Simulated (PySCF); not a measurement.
# C2N2Tm (Tm(NC)2+): the cost of one run

Computed with PySCF 2.14.0. Level: PBE0, Tm lcecp-1-SVP with ECP58, N def2-SVP, C def2-SVP; scalar-relativistic core potentials, no spin–orbit coupling.

1 further run of the same task is left out (for a known fault of the program).

### 1 Where the work starts

5 atoms, charge 1, spin multiplicity 1.

Bond lengths: Tm1–N2 2.297 Å, Tm1–N4 2.297 Å, N2–C3 1.180 Å, N4–C5 1.180 Å. Angles: N2–Tm1–N4 131.8°, Tm1–N2–C3 180.0°, Tm1–N4–C5 180.0°.

As a file:

```xyz
5

Tm    0.00000    0.00000    0.00000
N     2.09670    0.00000    0.93830
C     3.17380    0.00000    1.42040
N    -2.09670    0.00000    0.93830
C    -3.17380    0.00000    1.42040
```

Formal oxidation states: Tm +3. Each metal's 12 4f electrons lie in its core potential, so multiplicities, spins and levels count the valence alone.

### 2 SCF at the start, singlet

File run.py (the lines that set the calculation):

```python
mol = gto.M(atom='''
Tm     0.00000     0.00000     0.00000
N      2.09670     0.00000     0.93830
C      3.17380     0.00000     1.42040
N     -2.09670     0.00000     0.93830
C     -3.17380     0.00000     1.42040''',
    basis={'Tm': 'lcecp-1-SVP', 'N': 'def2-SVP', 'C': 'def2-SVP'},
    ecp={'Tm': 'lcecp-1-SVP'},
    charge=1, spin=0)
mf = dft.RKS(mol, xc='PBE0')
mf.grids.atom_grid = (50, 194)  # f atoms: unpruned, at least (60, 302)
mf = mf.density_fit()  # fitting sets: Tm AutoAux, N def2-universal-JKFIT, C def2-universal-JKFIT
mf.conv_tol = 1e-08; mf.max_cycle = 55
mf.kernel(dm0)  # dm0: free metal ions and neutral atoms
```

Run with:

```console
$ OMP_NUM_THREADS=2 python run.py
```

Q: Estimate wall time and peak memory on 2 threads of Arm Neoverse V2, shared host.

About 2 s, with a peak of 0.43 GiB.
